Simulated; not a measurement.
# VCd: magnetic states, part 3 of 3

Aim, for VCd: relax the cell, then find which magnetic order is lowest.

unnamed code; DFT PBE, scalar-relativistic, plane waves, PAW for the base; runs at other levels say so in their headings and inputs. The steps go on from the part before. Steps at another level of theory say so in their titles or inputs.

## 10. Magnetic start with HSE06: large parallel starting moments

input.yaml

```yaml
crystal:
  lattice:
    - [2.7515367287, 0.0, 0.0]
    - [0.0, 2.7515367287, 0.0]
    - [0.0, 0.0, 4.4403036851]
  atoms:
    - { symbol: V, position: [0.0, 0.0, 0.0], spin: 3.5 }
    - { symbol: Cd, position: [0.5, 0.5, 0.5] }
basis:
  ecutwfc: 420
kpoints:
  mp_grid: { grid: [6, 6, 4] }
hamiltonian:
  xc: hse06
scf:
  occupations: { method: gaussian, width: 0.05 }
  lower_state_search: "off"
output:
  forces: true
  stress: true
  eigenvalues: true
  populations: true
magnetization:
  spin_polarized: true
```

The run is started by

```console
> dft run input.yaml --threads 1 --pin off --max-ram 2560MiB --backend cpu --events-out ev --progress --plain --runs-dir out
```

Log:

```text
Warning: output.stress: scf.convergence.dr2_threshold = 1e-7 eV (the SCF's general default) is looser than the 2e-10 eV advised for a printed stress (1e-10 eV for each atom of the cell: 2). What an SCF threshold leaves in a stress goes as its square root, and in the free energy as the threshold itself, and one threshold admits the most on a small cell: of the crystals measured, under no hybrid functional and no lock of the moments, on runs that ended without the residual-converged pass, on stresses that held no estimate of that error, the worst erred by over 100 MPa in a component at 1e-7 eV an atom and by under 5 at 1e-10. Set scf.convergence.dr2_threshold to 2e-10 eV or tighter. The threshold is an SCF's pass mark: one that does not reach it within its budget of iterations ends unconverged, or closes short of it on a stop that the run arms, and scf.convergence.dr2_threshold's page says what that costs each kind of run
Warning: output.stress: scf.exx.energy_threshold = 1e-6 eV is looser than the 2e-8 eV advised for a stress under a hybrid functional (1e-8 eV for each atom of the cell: 2). Every SCF of the exchange loop can meet its threshold on dr2 while the loop round them stops early: no threshold on dr2 bounds what that leaves in the stress. Set scf.exx.energy_threshold to 2e-8 eV or tighter. The threshold is the loop's pass mark: a loop that does not reach it within its budget of cycles ends unconverged, and scf.exx.energy_threshold's page has the law
Warning: RAYON_NUM_THREADS=1 ignored (pool sized by the plan → 1); use --threads N
Engine: dft, aarch64-unknown-linux-gnu
Pseudopotentials: kind: paw
Pseudopotential: V, paw, valence charge 13, recommended cutoff 420 eV (normal), V.paw
Pseudopotential: Cd, paw, valence charge 20, recommended cutoff 420 eV (normal), Cd.paw
Functional definition: HSE06
  parameter a = 0.25
  parameter omega = 0.11/bohr
  exchange = pbe_x - a*pbe_x_sr(omega) + a*exact_x_sr(omega)
  correlation = pbe_c
Crystal: 2 atoms, lattice volume = 33.617 Å³
Basis set: ecut = 420 eV, 667 PW (Γ), exchange–correlation on 40×40×60 points (8 copies of the dense FFT grid, shifted against one another)
Bands: 23, of which v1, the nominal top of the filled ones, is band 17 counted from 1 (16 counted from 0)
Symmetry: 16 space group operations
Space group: P4/mmm (ITA 123), of the structure as read, at distance tolerance 3.2e-5 Å
Magnetic group: BNS 123.339 (UNI 999), of the structure as read, at distance tolerance 3.2e-5 Å
k-points: 30 of 144
Non-local potential: V, projectors of the file, l = 0: 3, l = 1: 2, l = 2: 3, l = 3: 1
Non-local potential: Cd, projectors of the file, l = 0: 3, l = 1: 2, l = 2: 2, l = 3: 1
PAW form: soft (Blöchl's): semilocal exchange-correlation on the pseudo side does not see the compensation charge
PAW frozen core: V, regenerated for the run's functional, and the local potential with it (the file was generated under x = pbe(κ = 0.804, μ = 0.2195149727645171), c = pbe(β = 0.06672455060314922))
PAW frozen core: Cd, regenerated for the run's functional, and the local potential with it (the file was generated under x = pbe(κ = 0.804, μ = 0.2195149727645171), c = pbe(β = 0.06672455060314922))
PAW one-centre angular grid: V, 590 points (default); XC on 64 Gauss nodes
PAW one-centre angular grid: Cd, 590 points (default); XC on 64 Gauss nodes
Initial density: superposition of atomic densities (chi_scale 0.1, normalization cell)
Starting moments: Σ|m| = 3.5 μB on 1 of 2 sites
Initial wavefunctions: pseudopotential atomic-orbital guess
Functional: x = pbe(κ = 0.804, μ = 0.2195149727645171), c = pbe(β = 0.06672455060314922), warm-up for x = pbe(κ = 0.804, μ = 0.2195149727645171) + 0.25 (exact − pbe) at short range (hse, ω = 0.20786987370883472 Å⁻¹), c = pbe(β = 0.06672455060314922); HSE06 as pw.x's `hse` composes it (authors' and Libxc's form: `xc: wpbeh`)
iter 1 solved again at ethr=1.83e-2 eV; its pass at ethr=1.00e-1 eV (dr2=6.03e0 eV) is discarded
SCF iter   1: F=—  HF=-11166.097763 eV  |F-HF|=—  |Δ(HF+E_count)|=         —  Δρ=8.65e-2 (↑4.06e-2 ↓8.65e-2)  dr2=5.84e0  dr2_m=7.81e-1  M=2.960 μB ∫|m|=2.989 μB  β_m=0.30  ethr=1.83e-2  ⟨swp⟩=2.3  Hψ=6599  notcnv=0
preconditioner: auto → Kerker (q_TF=auto, 2.720 Å⁻¹)  [metal: Δε(μ)=0.010 eV  Ē_g=9.704 eV  σ=0.050 eV  W_gap=0.11  n_scr=14 (ndim 8)  ℏωp=26.4 eV  f_vac=0.000  D(μ)=3.34/eV (n_scr^D=36)]
spin=Collinear: Kerker preconditioning applied to the charge; magnetization (m = ρ↑ − ρ↓) channel mixes plain (no charge-response kernel on spin).
SCF iter   2: F=—  HF=-11165.705729 eV  |F-HF|=—  |Δ(HF+E_count)|=   3.92e-1  Δρ=6.49e-2 (↑6.42e-2 ↓6.49e-2)  dr2=1.43e0  dr2_m=1.16e0  M=2.400 μB ∫|m|=2.475 μB  β_m=0.30  ethr=1.77e-2  ⟨swp⟩=2.2  Hψ=2771  notcnv=0  defer=3
SCF iter   3: F=—  HF=-11165.658319 eV  |F-HF|=—  |Δ(HF+E_count)|=   4.74e-2  Δρ=6.16e-2 (↑6.16e-2 ↓5.11e-2)  dr2=4.78e-1  dr2_m=9.33e-1  M=2.149 μB ∫|m|=2.238 μB  β_m=0.30  ethr=4.34e-3  ⟨swp⟩=2.8  Hψ=2862  notcnv=0  defer=8
SCF iter   4: F=—  HF=-11165.640221 eV  |F-HF|=—  |Δ(HF+E_count)|=   1.81e-2  Δρ=4.22e-2 (↑4.20e-2 ↓4.22e-2)  dr2=6.82e-2  dr2_m=5.31e-1  M=2.083 μB ∫|m|=2.166 μB  β_m=0.30  ethr=1.45e-3  ⟨swp⟩=3.2  Hψ=3440  notcnv=0  defer=5
SCF iter   5: F=—  HF=-11165.704325 eV  |F-HF|=—  |Δ(HF+E_count)|=   6.41e-2  Δρ=4.03e-2 (↑4.03e-2 ↓3.56e-2)  dr2=1.74e-2  dr2_m=4.41e-1  M=1.909 μB ∫|m|=1.988 μB  β_m=0.30  ethr=2.07e-4  ⟨swp⟩=3.3  Hψ=3100  notcnv=0  defer=7
SCF iter   6: F=—  HF=-11165.764473 eV  |F-HF|=—  |Δ(HF+E_count)|=   6.01e-2  Δρ=3.75e-2 (↑3.75e-2 ↓3.30e-2)  dr2=1.22e-2  dr2_m=3.82e-1  M=1.708 μB ∫|m|=1.795 μB  β_m=0.30  ethr=5.27e-5  ⟨swp⟩=2.9  Hψ=3014  notcnv=0  defer=3
SCF iter   7: F=—  HF=-11165.823936 eV  |F-HF|=—  |Δ(HF+E_count)|=   5.95e-2  Δρ=3.30e-2 (↑2.12e-2 ↓3.30e-2)  dr2=5.42e-2  dr2_m=2.24e-1  M=1.638 μB ∫|m|=1.724 μB  β_m=0.30  ethr=3.69e-5  ⟨swp⟩=4.1  Hψ=3762  notcnv=0  defer=2
SCF iter   8: F=—  HF=-11165.861981 eV  |F-HF|=—  |Δ(HF+E_count)|=   3.80e-2  Δρ=3.59e-2 (↑3.59e-2 ↓3.27e-2)  dr2=8.58e-3  dr2_m=3.60e-1  M=1.288 μB ∫|m|=1.391 μB  β_m=0.30  ethr=3.69e-5  ⟨swp⟩=3.8  Hψ=3530  notcnv=0
SCF iter   9: F=—  HF=-11165.917950 eV  |F-HF|=—  |Δ(HF+E_count)|=   5.60e-2  Δρ=3.24e-2 (↑3.24e-2 ↓2.71e-2)  dr2=2.16e-2  dr2_m=2.68e-1  M=1.178 μB ∫|m|=1.271 μB  β_m=0.30  ethr=2.60e-5  ⟨swp⟩=2.8  Hψ=2612  notcnv=0
[... 7 lines left out ...]
spin-set hold released at iteration 15 (site moments contracting): the magnetisation degrees of freedom join the quasi-Newton model from the next iteration; the mixer history was flushed
[... 11 lines left out ...]
SCF 1 converged in 25 iterations: F = -11166.094402 eV  dr2 = 1.41e-10
Initial density: handed on by an earlier stage of this run
Starting moments: Σ|m| = 3.5 μB on 1 of 2 sites; this step starts from the density that it was given
Initial wavefunctions: those handed on with the density
Functional: x = pbe(κ = 0.804, μ = 0.2195149727645171) + 0.25 (exact − pbe) at short range (hse, ω = 0.20786987370883472 Å⁻¹), c = pbe(β = 0.06672455060314922); HSE06 as pw.x's `hse` composes it (authors' and Libxc's form: `xc: wpbeh`)
Exchange kernel: α = 0.2500, screened, ω = 0.2079 Å⁻¹, Wigner–Seitz truncation, v(0) = 1038.8629 eV·Å³, q-mesh 6×6×4, nearest image of the exchange supercell L = 16.51 Å, pair-density grid 15×15×20, without the augmentation charges, whose exchange is taken in its separable form by FFT convolution over the k-point mesh (sized by the pseudopotential files, 20×20×30 at the most), smooth part of the exact exchange by density-matrix convolution
Frozen-core exchange: fock
[... 3 lines left out ...]
preconditioner: auto → Kerker (q_TF=auto, 2.720 Å⁻¹)  [metal: Δε(μ)=0.008 eV  Ē_g=12.770 eV  σ=0.050 eV  W_gap=0.09  n_scr=14 (ndim 8)  ℏωp=26.4 eV  f_vac=0.000  D(μ)=1.70/eV (n_scr^D=16)]
spin=Collinear: Kerker preconditioning applied to the charge; magnetization (m = ρ↑ − ρ↓) channel mixes plain (no charge-response kernel on spin).
[... 23 lines left out ...]
SCF 2 stopped early in 24 iterations: F = -11168.464099 eV  dr2 = 7.61e-5
hybrid outer 1: dexx = +6.670e-1 eV, tail = 2.74e-3 eV
Exchange kernel: α = 0.2500, screened, ω = 0.2079 Å⁻¹, Wigner–Seitz truncation, v(0) = 1038.8629 eV·Å³, q-mesh 6×6×4, nearest image of the exchange supercell L = 16.51 Å, pair-density grid 15×15×20, without the augmentation charges, whose exchange is taken in its separable form by FFT convolution over the k-point mesh (sized by the pseudopotential files, 20×20×30 at the most), smooth part of the exact exchange by density-matrix convolution
Frozen-core exchange: fock
[... 1 line left out ...]
preconditioner: auto → none  [insulator: Δε(μ)=0.193 eV  Ē_g=12.724 eV  σ=0.050 eV  W_gap=0.83  n_scr=14 (ndim 8)  ℏωp=26.4 eV  f_vac=0.000  D(μ)=0.29/eV (n_scr^D=0)]
[... 13 lines left out ...]
SCF iter  14: F=—  HF=-11168.460569 eV  |F-HF|=—  |Δ(HF+E_count)|=   5.23e-8  Δρ=5.66e-6 (↑5.66e-6 ↓2.22e-6)  dr2=5.67e-9  dr2_m=4.34e-9  M=1.179 μB ∫|m|=1.229 μB  β_m=0.70  ethr=4.85e-12  ⟨swp⟩=4.2  Hψ=3503  notcnv=0  defer=1
SCF iter  15: F=—  HF=-11168.460569 eV  |F-HF|=—  |Δ(HF+E_count)|=   9.57e-9  Δρ=2.86e-6 (↑1.63e-6 ↓2.86e-6)  dr2=3.93e-9  dr2_m=9.18e-10  M=1.179 μB ∫|m|=1.229 μB  β_m=0.77  ethr=4.85e-12  ⟨swp⟩=4.1  Hψ=3151  notcnv=0  defer=3
SCF iter  16: F=—  HF=-11168.460569 eV  |F-HF|=—  |Δ(HF+E_count)|=   4.98e-9  Δρ=4.49e-6 (↑4.49e-6 ↓1.64e-6)  dr2=1.70e-8  dr2_m=8.56e-10  M=1.179 μB ∫|m|=1.229 μB  β_m=0.57  ethr=4.85e-12  ⟨swp⟩=4.1  Hψ=3087  notcnv=0  defer=3  recentre
SCF iter  17: F=—  HF=-11168.460569 eV  |F-HF|=—  |Δ(HF+E_count)|=   3.69e-9  Δρ=8.33e-7 (↑5.31e-7 ↓8.33e-7)  dr2=5.02e-10  dr2_m=8.11e-11  M=1.179 μB ∫|m|=1.229 μB  β_m=0.51  ethr=4.85e-12  ⟨swp⟩=4.1  Hψ=3135  notcnv=0  defer=2
SCF iter  18: F=—  HF=-11168.460569 eV  |F-HF|=—  |Δ(HF+E_count)|=  1.64e-11  Δρ=1.94e-7 (↑1.85e-7 ↓1.94e-7)  dr2=7.58e-12  dr2_m=9.21e-12  M=1.179 μB ∫|m|=1.229 μB  β_m=0.67  ethr=1.43e-12  ⟨swp⟩=3.2  Hψ=2667  notcnv=0  defer=7
SCF iter  19: F=-11168.460569 eV  HF=-11168.460569 eV  |F-HF|=3.64e-12  |Δ(HF+E_count)|=  1.46e-11  Δρ=8.01e-8 (↑8.01e-8 ↓4.65e-8)  dr2=1.67e-12  dr2_m=9.27e-13  M=1.179 μB ∫|m|=1.229 μB  ethr=1.00e-12  ⟨swp⟩=2.1  Hψ=2377  notcnv=0
SCF 3 converged in 19 iterations: F = -11168.460569 eV  dr2 = 1.67e-12
  Residual-converged pass: ⟨swp⟩=3.4  Hψ=3287  notcnv=0  max |occ|·‖R‖ = 9.9e-9 eV (tolerance 1.0e-8 eV)  dr2=1.66e-12  dr2_m=9.82e-13  dr2_onsite=8.93e-13  max |Δocc| = 2.0e-13
hybrid outer 2: dexx = +2.800e-4 eV, tail = 2.32e-6 eV, Δε = 6.37e-2 eV (about 4.61e-3 eV left of the loop's levels)
Exchange kernel: α = 0.2500, screened, ω = 0.2079 Å⁻¹, Wigner–Seitz truncation, v(0) = 1038.8629 eV·Å³, q-mesh 6×6×4, nearest image of the exchange supercell L = 16.51 Å, pair-density grid 15×15×20, without the augmentation charges, whose exchange is taken in its separable form by FFT convolution over the k-point mesh (sized by the pseudopotential files, 20×20×30 at the most), smooth part of the exact exchange by density-matrix convolution
Frozen-core exchange: fock
SCF iter   1: F=—  HF=-11168.460565 eV  |F-HF|=—  |Δ(HF+E_count)|=         —  Δρ=2.35e-5 (↑2.35e-5 ↓7.03e-6)  dr2=1.05e-7  dr2_m=6.10e-8  M=1.179 μB ∫|m|=1.229 μB  β_m=0.30  ethr=2.55e-8  ⟨swp⟩=3.5  Hψ=3031  notcnv=0
preconditioner: auto → none  [insulator: Δε(μ)=0.160 eV  Ē_g=12.725 eV  σ=0.050 eV  W_gap=0.55  n_scr=14 (ndim 8)  ℏωp=26.4 eV  f_vac=0.000  D(μ)=0.20/eV (n_scr^D=0)]
SCF iter   2: F=—  HF=-11168.460565 eV  |F-HF|=—  |Δ(HF+E_count)|=   1.13e-7  Δρ=1.45e-5 (↑1.45e-5 ↓7.71e-6)  dr2=3.28e-8  dr2_m=3.11e-8  M=1.179 μB ∫|m|=1.229 μB  β_m=0.43  ethr=2.29e-10  ⟨swp⟩=3.4  Hψ=2723  notcnv=0  defer=2
SCF iter   3: F=—  HF=-11168.460565 eV  |F-HF|=—  |Δ(HF+E_count)|=   3.87e-8  Δρ=1.13e-5 (↑1.13e-5 ↓3.67e-6)  dr2=2.80e-8  dr2_m=1.48e-8  M=1.179 μB ∫|m|=1.229 μB  β_m=0.55  ethr=4.68e-11  ⟨swp⟩=3.6  Hψ=2746  notcnv=0  defer=2
SCF iter   4: F=-11168.460565 eV  HF=-11168.460565 eV  |F-HF|=4.04e-10  |Δ(HF+E_count)|=   2.25e-8  Δρ=1.32e-6 (↑1.32e-6 ↓1.27e-6)  dr2=8.25e-10  dr2_m=3.02e-10  M=1.179 μB ∫|m|=1.229 μB  ethr=4.68e-11  ⟨swp⟩=3.8  Hψ=2925  notcnv=0  defer=3
SCF 4 converged in 4 iterations: F = -11168.460565 eV  dr2 = 8.25e-10
  Residual-converged pass: ⟨swp⟩=2.1  Hψ=2180  notcnv=0  max |occ|·‖R‖ = 2.4e-6 eV (tolerance 2.4e-6 eV)  dr2=8.43e-10  dr2_m=2.99e-10  dr2_onsite=3.79e-10  max |Δocc| = 9.9e-13
hybrid outer 3: dexx = +2.214e-7 eV, tail = 6.17e-9 eV, Δε = 3.20e-3 eV (about 4.02e-4 eV left of the loop's levels), ΔF = 1.26e-29 eV/Å (tail 4.90e-30)
this state was not tested for a lower state beside it, because the functional holds exact exchange (a hybrid, or Hartree-Fock), whose exchange loop this test does not read (fock_operator); the stability check (scf.self_checks: high) cannot read this state: a pseudopotential is PAW: the check reads norm-conserving sets alone
hybrid SCF converged: 3 outer / 47 inner (+25 warm-up), last move |dexx| = 2.21e-7 eV, tail = 6.17e-9 eV
Magnetization: 1.1792 μB (17.0896 up, 15.9104 down)
Absolute magnetization: 1.2303 μB (∫|ρ↑−ρ↓|, with the PAW one-centre terms)
Spin contamination: 0.0214 ħ² per cell (⟨S²⟩ above its minimum at these occupations)
Per-site moments (μB) at R_I (Å): [(1.0370542029576941, 1.13500890058875), (0.0015319950248722555, 1.13500890058875)]
Free energy (F): -11168.460565 eV
Frozen-core exchange: fock
Harris-Foulkes:  -11168.460565 eV  (|F-HF|=4.04e-10)
Internal energy: -11168.460314 eV  (E = F + TS)
E sigma→0 (E₀):  -11168.460439 eV
Entropy (-TS):   -0.000251 eV (-0.125 meV/atom)
Fermi energy:    16.144306 eV
--- Per-component energies (eV) ---
  E_band       = -601.317138
  E_kinetic    = 841.138428
  E_local      = -3758.633316  (includes V_loc(G=0)·N_el)
  E_nonlocal   = -13.956804
  E_hartree    = 1771.340955
  E_xc         = -246.218247
  E_vxc        = -307.675912  (∫ρ·V_xc dr)
  E_exx        = -134.624972  (= α·E_x^exact, valence–valence)
  E_paw        = -5124.182525  (= ΣΔE_a)
  E_vpaw       = -635.620438  (= ΣTr[D̂ρ^β])
  E_aug_tail   = 0.000275  (compensation charges beyond the density's cutoff)
  E_ewald      = -4502.541431
  E_core_change = -0.782677  (= ΣΔE_core)
  E_smearing   = -0.000251  (= −TS)
  E_closure    = 0.000001  (closes the sum)
  Σ components = -11168.460565   (vs F -11168.460565, Δ=-1.82e-12)
--- Forces (eV/Å), atoms counted from 1 ---
  atom   1  V      0.00000000     0.00000000     0.00000000
  atom   2  Cd     0.00000000     0.00000000     0.00000000
  max |Σ_I F_I| component: 0.00e0 eV/Å
--- Stress (GPa, compression-positive) ---
        3.749472       0.000000       0.000000
        0.000000       3.749472       0.000000
        0.000000       0.000000       0.220595
  P = ⅓ Tr σ = 2.5732 GPa (25.732 kbar)
--- Band table (eV; the first three rows and the last of 60) ---
  k-point 0 ↑: bands = ["-92.1911", "-53.5604", "-51.8518", "-51.8518", "-51.8050", "-26.2739", "-25.3677", "-25.3677", "4.3684", "4.8557", "6.2701", "6.2701", "6.3888", "6.5952", "12.4994", "13.5784", "15.0199", "18.1484", "18.1484", "19.3992", "21.2671", "28.3702", "28.3702"]
  k-point 1 ↑: bands = ["-92.1911", "-53.5611", "-51.8518", "-51.8518", "-51.8042", "-26.2738", "-25.3683", "-25.3683", "4.3766", "4.8959", "6.2831", "6.2831", "6.5962", "7.0181", "11.6003", "13.5421", "13.7948", "18.0045", "18.0045", "19.3931", "24.0684", "29.2882", "29.2882"]
  k-point 2 ↑: bands = ["-92.1912", "-53.5618", "-51.8518", "-51.8518", "-51.8033", "-26.2736", "-25.3690", "-25.3690", "4.3849", "4.9363", "6.2962", "6.2962", "6.5972", "8.2968", "9.7422", "13.3591", "13.5060", "17.8677", "17.8677", "19.3870", "28.6431", "29.1611", "30.9705"]
  k-point 29 ↓: bands = ["-92.1505", "-52.2239", "-51.9231", "-51.9231", "-51.7550", "-24.7774", "-24.7774", "-24.0117", "4.6105", "5.4028", "5.4028", "6.4172", "7.2830", "13.9474", "15.0937", "15.0937", "19.4905", "19.9055", "22.1631", "22.3840", "22.3840", "22.8366", "22.8366"]
--- Löwdin populations: 2 sites ---
  site symbol       q [e]    m [muB]
     0      V     13.0636     1.2184
     1     Cd     19.1919    -0.0265
  spilling = 0.022559 (of n_electrons = 33.000000)
```

It took 1.8 min on 1 thread of Arm Neoverse V1, shared host; peak memory 1.2 GiB.

This run gives -5584.2302 eV/atom at zero smearing, pressure 2.57 GPa and no gap on the mesh. Site moments in spheres: V +1.04 μB; cell moment 1.18 μB. The log warns that the count of filled bands differs between k-points; that the state wasn't tested for a lower one.

## 11. Outcome

The summary covers parts 1 to 3. Changes of volume or cell count from the first structure of part 1.

| quantity | value |
| --- | --- |
| relaxed cell | a = 2.752 Å, b = 2.752 Å, c = 4.440 Å, α = 90.00°, β = 90.00°, γ = 90.00° |
| space group (0.01 Å) | P4/mmm (No. 123) |
| volume | 16.81 Å³/atom |
| formation energy (elements from runs with the same settings, not shown) | +0.37 eV/atom |
| magnetic state | non-magnetic from all starts in the table |
| lowest state with r2SCAN | non-magnetic; moments none over 0.05 μB; metal |
| large parallel starting moments with HSE06 | pressure 2.6 GPa, no gap on the mesh, moments V +1.04 μB |

**Reading.** Relaxation lowered the volume by 0.6 %. The shape changed too: the edges of the input's cell moved by -5.7, -5.7, +11.9 %. The lowest state with r2SCAN is non-magnetic, with site moments none over 0.05 μB; the best ferromagnetic state lies 1.69 meV/atom higher, too close to call on this mesh. Only these starts were tried, so a lower state is not ruled out. The magnetic state reached may not be the lowest one.
